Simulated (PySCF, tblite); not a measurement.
# C₇H₇PSi: geometry, infrared bands and NMR shifts

Aim: predict the infrared bands and NMR shifts of C₇H₇PSi (`C#Cc1cc([SiH3])ccp1`).

Computed with tblite 0.8.0 and PySCF 2.14.0, with density-fitted response routines of our own, on a single molecule in the gas phase. Atoms count from 0, in the outputs and in this text.

## 1. The molecule as given

16 atoms, charge 0, multiplicity 1; geometry from: force field or distance geometry start.

Bonds of the start (Å): C0–C1 1.22, C1–C2 1.44, C2–C3 1.38, C3–C4 1.35, C4–Si5 1.87, C4–C6 1.37, C6–C7 1.39, C7–P8 1.75, P8–C2 1.75, C0–H9 1.06, C3–H10 1.11, Si5–H11 1.46, Si5–H12 1.46, Si5–H13 1.46, C6–H14 1.10, C7–H15 1.08.

## 2. Optimising the geometry with GFN2-xTB

The job: settings as JSON, then the geometry in Å.

```
{"job": {"kind": "relax", "xc": "GFN2-xTB", "basis": "xTB"}, "charge": 0, "multiplicity": 1}
C      3.838100    -1.343900     0.030600
C      2.791700    -0.719900     0.103000
C      1.560700     0.009700     0.237300
C      0.350600    -0.505700    -0.176000
C     -0.859900     0.085100    -0.091100
Si    -2.337200    -0.868100    -0.723100
C     -1.124500     1.346100     0.383700
C     -0.168200     2.207700     0.895200
P      1.486800     1.629500     0.902900
H      4.746600    -1.885000    -0.023000
H      0.391700    -1.533200    -0.589000
H     -3.125700    -0.003300    -1.601100
H     -1.890600    -2.029000    -1.495900
H     -3.051000    -1.284100     0.476100
H     -2.161000     1.721700     0.388800
H     -0.455700     3.181300     1.270500
```

On the command line:

```sh
> OMP_NUM_THREADS=1 python probes_run.py task.json out
```

This one command runs all jobs of the session in turn.

The log of the run:

```text
step      E/eV     max force
  0    -617.04858    2.594
  1    -617.18364    3.210
  2    -617.22335    3.210
  3    -617.32680    1.179
  4    -617.38639    0.800
  5    -617.44364    1.134
  6    -617.47882    0.609
  7    -617.50407    0.375
  8    -617.51639    0.258
  9    -617.52160    0.259
 10    -617.52613    0.205
 11    -617.53116    0.153
 12    -617.53471    0.125
 13    -617.53637    0.095
 14    -617.53724    0.088
 15    -617.53809    0.098
 16    -617.53897    0.103
 17    -617.53968    0.064
 18    -617.54015    0.049
 19    -617.54040    0.028
 20    -617.54051    0.019
 21    -617.54055    0.015
 22    -617.54059    0.015
 23    -617.54064    0.022
 24    -617.54069    0.022
 25    -617.54074    0.019
 26    -617.54079    0.020
 27    -617.54085    0.028
 28    -617.54092    0.031
 29    -617.54099    0.023
 30    -617.54104    0.019
 31    -617.54108    0.015
 32    -617.54111    0.014
 33    -617.54114    0.013
 34    -617.54116    0.010
```

The steps of the relaxation: (not every step is listed)

```csv
step,energy from step 0 (eV),largest force (eV/Å)
0,0.0000,2.5938
1,-0.1351,3.2101
2,-0.1748,3.2103
3,-0.2782,1.1792
4,-0.3378,0.8003
5,-0.3951,1.1342
6,-0.4302,0.6088
7,-0.4555,0.3746
8,-0.4678,0.2577
10,-0.4775,0.2054
12,-0.4861,0.1245
14,-0.4887,0.0885
16,-0.4904,0.1027
18,-0.4916,0.0488
20,-0.4919,0.0192
22,-0.4920,0.0154
24,-0.4921,0.0223
26,-0.4922,0.0201
28,-0.4923,0.0313
29,-0.4924,0.0232
30,-0.4925,0.0190
31,-0.4925,0.0151
32,-0.4925,0.0143
33,-0.4926,0.0131
34,-0.4926,0.0099
```

Close pairs (by a distance rule), those that changed most:

| bond | before (Å) | after (Å) | change (Å) |
| --- | --- | --- | --- |
| C3–C4 | 1.350 | 1.388 | +0.039 |
| C3–H10 | 1.108 | 1.084 | -0.024 |
| C1–C2 | 1.437 | 1.413 | -0.024 |
| C4–C6 | 1.373 | 1.396 | +0.023 |
| C4–Si5 | 1.868 | 1.888 | +0.020 |
| C0–C1 | 1.220 | 1.202 | -0.019 |
| C6–H14 | 1.102 | 1.084 | -0.019 |
| C7–P8 | 1.753 | 1.735 | -0.019 |

The final coordinates are the input of the step that follows.

## 3. Infrared spectrum with GFN2-xTB

The job: settings as JSON, then the geometry in Å.

```
{"job": {"kind": "ir", "xc": "GFN2-xTB", "basis": "xTB"}, "charge": 0, "multiplicity": 1}
C      3.766490    -1.262402     0.056545
C      2.746215    -0.634674     0.152309
C      1.534699     0.084549     0.263738
C      0.365140    -0.522230    -0.178678
C     -0.899436     0.048941    -0.130774
Si    -2.403718    -0.914786    -0.742692
C     -1.071578     1.334605     0.384894
C     -0.055845     2.122903     0.875347
P      1.622233     1.691654     0.958622
H      4.659219    -1.807284    -0.024857
H      0.459757    -1.520643    -0.590453
H     -3.211585    -0.035432    -1.591104
H     -1.939196    -2.075807    -1.502362
H     -3.196487    -1.347631     0.412092
H     -2.077417     1.738120     0.396569
H     -0.306090     3.109063     1.249393
```

The log of the run:

```text
mode    cm-1     km/mol
  1      27.7      0.10
  2     102.9      0.28
  3     104.5      0.04
  4     114.3      0.09
  5     207.2      0.16
  6     271.5      0.05
  7     294.4      0.15
  8     320.8      2.52
  9     414.2      3.89
 10     427.0      0.65
 11     459.6     12.03
 12     533.2     23.34
 13     545.8     51.64
 14     559.8     15.64
 15     598.8     45.74
 16     642.8     24.92
 17     647.8     25.14
 18     738.8     10.58
 19     774.6    115.51
 20     775.4     56.78
 21     785.6    330.88
 22     785.9    363.16
 23     824.9     33.05
 24     876.2      0.37
 25     901.2     35.44
 26     914.2      0.14
 27    1105.1      4.28
 28    1164.3      8.75
 29    1205.3      5.54
 30    1273.2      3.10
 31    1349.0      6.16
 32    1366.0      2.65
 33    1446.8      5.18
 34    1545.9     22.33
 35    2238.8      0.50
 36    2242.4    359.82
 37    2253.6    267.59
 38    2266.6    285.26
 39    3024.2     22.17
 40    3031.9     33.04
 41    3036.0     50.13
 42    3393.4      4.27
```

Which atoms move in the most intense modes:

```csv
cm⁻¹,km/mol,atoms
546,51.6,"H12 38 %, H11 25 %"
775,115.5,"H12 44 %, H11 18 %, H13 11 %, H15 10 %"
775,56.8,"H15 36 %, H14 16 %, H12 13 %"
786,330.9,"H13 32 %, H12 31 %, H11 27 %"
786,363.2,"H13 43 %, H11 41 %"
2242,359.8,H13 93 %
2254,267.6,H11 94 %
2267,285.3,H12 97 %
```

## 4. NMR shieldings: PBE0/pcSseg-1

Settings changed since step 3:

```diff
@@ -1,2 +1,2 @@
-{"job": {"kind": "ir", "xc": "GFN2-xTB", "basis": "xTB"}, "charge": 0, "multiplicity": 1}
+{"job": {"kind": "nmr", "xc": "PBE0", "basis": "pcSseg-1"}, "charge": 0, "multiplicity": 1}
 C      3.766490    -1.262402     0.056545
```

Level: GIAO PBE0/pcSseg-1 NMR shielding, non-relativistic, gas phase.

The log of the run:

```text
coarse grid: 15192 points
cycle   1  E = -900.9767832257  dE =  1.389e+00  |g| = 3.923e-01  |ddm| = 4.345e+00
cycle   2  E = -900.9662435350  dE =  1.054e-02  |g| = 4.265e-01  |ddm| = 1.095e+00
cycle   3  E = -901.0132896258  dE = -4.705e-02  |g| = 1.172e-01  |ddm| = 6.728e-01
cycle   4  E = -901.0174163755  dE = -4.127e-03  |g| = 3.855e-02  |ddm| = 2.216e-01
cycle   5  E = -901.0177623498  dE = -3.460e-04  |g| = 1.909e-02  |ddm| = 6.024e-02
cycle   6  E = -901.0178498652  dE = -8.752e-05  |g| = 5.260e-03  |ddm| = 2.301e-02
cycle   7  E = -901.0178559624  dE = -6.097e-06  |g| = 2.385e-03  |ddm| = 6.396e-03
final grid: 139912 points
cycle   8  E = -901.0731768240  dE = -2.418e-05  |g| = 8.297e-03  |ddm| = 6.663e-02
cycle   9  E = -901.0731492440  dE =  2.758e-05  |g| = 1.298e-02  |ddm| = 2.412e-02
cycle  10  E = -901.0731941490  dE = -4.491e-05  |g| = 2.238e-03  |ddm| = 1.661e-02
cycle  11  E = -901.0731954658  dE = -1.317e-06  |g| = 5.678e-04  |ddm| = 2.751e-03
cycle  12  E = -901.0731955446  dE = -7.888e-08  |g| = 1.413e-04  |ddm| = 9.615e-04
cycle  13  E = -901.0731955493  dE = -4.691e-09  |g| = 6.785e-05  |ddm| = 2.423e-04
cycle  14  E = -901.0731955506  dE = -1.233e-09  |g| = 1.782e-05  |ddm| = 8.456e-05
cycle  15  E = -901.0731955507  dE = -9.095e-11  |g| = 3.312e-06  |ddm| = 2.969e-05
converged SCF energy = -901.0731955507

GIAO shielding tensors (ppm)
atom      isotropic    diamagn.    paramagn.     s11        s22        s33       span
  0 C       90.111     258.891    -168.780     38.943     50.438    180.952    142.010
  1 C       96.356     244.983    -148.627    -11.256      0.490    299.835    311.092
  2 C       27.741     268.483    -240.743   -135.796     42.225    176.793    312.589
  3 C       34.881     253.675    -218.794    -80.659     26.313    158.987    239.646
  4 C       49.744     260.301    -210.557    -42.197     -0.392    191.821    234.018
  5 Si     413.301     881.097    -467.796    361.752    415.555    462.595    100.842
  6 C       44.118     252.537    -208.419    -71.456     26.892    176.919    248.375
  7 C       23.168     262.321    -239.152   -144.757     33.165    181.097    325.855
  8 P       55.543     965.275    -909.732   -283.041    -67.702    517.371    800.412
  9 H       28.110      33.776      -5.666     24.309     25.236     34.786     10.477
 10 H       23.136      33.370     -10.235     18.311     21.262     29.834     11.523
 11 H       27.052      28.784      -1.732     23.303     25.874     31.979      8.676
 12 H       27.246      29.087      -1.841     23.206     26.686     31.846      8.639
 13 H       26.978      28.619      -1.642     23.906     25.011     32.016      8.110
 14 H       23.522      31.281      -7.759     18.867     22.937     28.762      9.894
 15 H       22.512      28.965      -6.452     19.784     20.683     27.071      7.287
```

It took 35 s on 1 thread of AMD EPYC 9R14, shared host; peak memory 0.91 GiB.

The references, computed at this level on geometries of the same kind, shield at (ppm): 1H TMS 31.72, 13C TMS 186.9, 29Si TMS 349.2, 31P H3PO4 318.4. Their shielding less the atom's gives the shift. The references are single molecules in the gas phase. Atoms listed in one row are averaged.

```
        atoms                                     environment  σ (ppm)  δ (ppm)  δ scaled to CDCl3
           C7                                     aromatic CH     23.2    163.8              157.9
           C2                     substituted aromatic carbon     27.7    159.2              153.4
           C3                                     aromatic CH     34.9    152.0              146.5
           C6                                     aromatic CH     44.1    142.8              137.5
           C4                     substituted aromatic carbon     49.7    137.2              132.0
           C0                          terminal alkyne carbon     90.1     96.8               92.6
           C1                                   alkyne carbon     96.4     90.6               86.5
          H15                      hydrogen on an aromatic CH    22.51     9.20               8.78
          H10                      hydrogen on an aromatic CH    23.14     8.58               8.20
          H14                      hydrogen on an aromatic CH    23.52     8.19               7.83
H11, H12, H13               hydrogen on a silicon bonded to C    27.09     4.63                  –
           H9            hydrogen on a terminal alkyne carbon    28.11     3.61               3.51
          Si5                        silicon bonded to C, 3 H    413.3    -64.1                  –
           P8  phosphorus bonded to 2 C, in a 6-membered ring     55.5    262.8                  –
```

The scaled column applies a straight-line fit of computed shieldings to shifts measured in CDCl3 (root-mean-square error 0.16 ppm for H, 1.9 ppm for C).

Charges from the same density, by scheme (e):

| atoms | Mulliken | IAO | Hirshfeld | ESP fit |
| --- | --- | --- | --- | --- |
| C0 | -0.36 | -0.23 | -0.10 | -0.34 |
| C1 | 0.46 | -0.02 | -0.05 | -0.15 |
| C2 | -0.61 | -0.23 | -0.05 | 0.46 |
| C3 | 0.07 | -0.11 | -0.03 | -0.50 |
| C4 | -0.41 | -0.26 | -0.08 | 0.20 |
| Si5 | 0.56 | 0.61 | 0.32 | 0.35 |
| C6 | -0.03 | -0.12 | -0.04 | -0.44 |
| C7 | -0.37 | -0.38 | -0.10 | 0.04 |
| P8 | 0.56 | 0.41 | 0.12 | -0.17 |

Mayer bond orders: C0–C1 2.31, C1–C2 1.08, C2–C3 1.39, C3–C4 1.46, C4–Si5 0.86, C4–C6 1.40, C6–C7 1.48, C7–P8 1.29, P8–C2 1.26.

Ring of atoms C2, C3, C4, C6, C7, P8: NICS(0) -6.7, NICS(1) -10.1, NICS(1)zz -24.5 ppm.

Orbitals, density, ELF and potential are computed afterwards from the orbital file.

Frontier orbitals at PBE0/pcSseg-1, with the share of their density that lies nearest to each atom:

| orbital | energy (eV) | lies on |
| --- | --- | --- |
| HOMO | -7.00 | P8 23 %; C0 22 %; C2 16 % |
| LUMO | -2.12 | P8 37 %; C2, C4 about 14 % each; C0, C6 about 7 % each |

ELF in a plane through or near 14 of the atoms.

Ten even steps from ' ' (0.00) to '@' (1.00):
```
                                                        
                                                        
                            ::==                        
                ..++++::  ::@@@@@@                      
              ..##@@@@##..==@@@@@@                      
              ==@@@@@@==++**##@@==                      
              ..##@@::**--##++##==%%@@@@::              
                  ----::--++**##::@@@@@@--              
          ::----....##%%==  ..++::##%%++                
        ..==##%%**##==####--==++##::                    
      ..**##--##==--##**==--@@--%%%%::--++::            
      ##@@@@..--%%**::::##++++++@@..--::**--            
      %%@@@@%%**##++  **@@@@==  --++%%  ==::            
      ::%%%%======::  **@@@@....@@##--....              
                        --    %%@@@@@@==                
                              %%@@@@@@::                
                              ..**##--                  
                                                        
                                                        
                                                        
```
The map spans 14.9 Å across and 11.8 Å up, centred on the molecule. Atoms in the plane (x, y in Å): C0 (-3.9, -0.8), C1 (-2.8, -0.3), C2 (-1.5, 0.3), C3 (-0.4, -0.5), C4 (0.9, -0.1), Si5 (2.3, -1.4), C6 (1.2, 1.3), C7 (0.3, 2.3), P8 (-1.4, 2.1), H9 (-4.8, -1.2), H10 (-0.6, -1.6), H12 (1.8, -2.7), H14 (2.3, 1.5), H15 (0.6, 3.3).

log10 of the density (e/Å³) in the same plane.

Ten even steps from '0' (-4.0) to '9' (2.4):
```
0000000000000000000000000000
0000000000000000000000000000
0000000011221222210000000000
0000000123333344320000000000
0000001234444566431100000000
0000001345555666533210000000
0000002345696686555421000000
0000122345665566766431000000
0001233445665456665421000000
0002345566686566654332100000
0013456687666767655543210000
0023567665556665667554210000
0023566554456654578553210000
0012344433345544565543210000
0000122222123334565432100000
0000000100001123444321000000
0000000000000012332210000000
0000000000000001111100000000
0000000000000000000000000000
0000000000000000000000000000
```
The map spans 14.9 Å across and 11.8 Å up, centred on the molecule. Atoms in the plane (x, y in Å): C0 (-3.9, -0.8), C1 (-2.8, -0.3), C2 (-1.5, 0.3), C3 (-0.4, -0.5), C4 (0.9, -0.1), Si5 (2.3, -1.4), C6 (1.2, 1.3), C7 (0.3, 2.3), P8 (-1.4, 2.1), H9 (-4.8, -1.2), H10 (-0.6, -1.6), H12 (1.8, -2.7), H14 (2.3, 1.5), H15 (0.6, 3.3).

On the surface of density 0.002 e/bohr³ the electrostatic potential runs from -0.75 V near C0 to 1.33 V near H9.

## 5. Summary of results

| quantity | value |
| --- | --- |
| strongest single infrared mode (GFN2-xTB) | 786 cm⁻¹, 363 km/mol |
| zero-point energy (GFN2-xTB) | 65.2 kcal/mol |
| 13C shifts against TMS (PBE0/pcSseg-1) | 163.8, 159.2, 152.0, 142.8, 137.2, 96.8, 90.6 ppm |
| 1H shifts against TMS (PBE0/pcSseg-1, means over atoms taken as alike) | 9.20, 8.58, 8.19, 4.63, 3.61 ppm |
| 29Si shifts against TMS (PBE0/pcSseg-1) | -64.1 ppm |
| 31P shifts against H3PO4 (PBE0/pcSseg-1) | 262.8 ppm |
| surface potential, least and greatest | -0.75 V and 1.33 V |

**Reading.** Over 34 steps the energy fell by 0.493 eV; of the bonded pairs, C3–C4 changed most, 1.350 to 1.388 Å. No mode is imaginary among the 42: a minimum at this level. Unscaled tight-binding wavenumbers are off by several per cent, some by more. Its intensities can rank the bands wrongly. At PBE0/pcSseg-1: Shielding is most anisotropic at P8 (span 800 ppm, paramagnetic term -910 ppm). NICS(1)zz of -24 ppm above the planar ring from C2 marks a diatropic (aromatic) ring current. By nearest atom (PBE0/pcSseg-1), the HOMO sits on P8 23 %; C0 22 % and the LUMO on P8 37 %; C2, C4 about 14 % each.
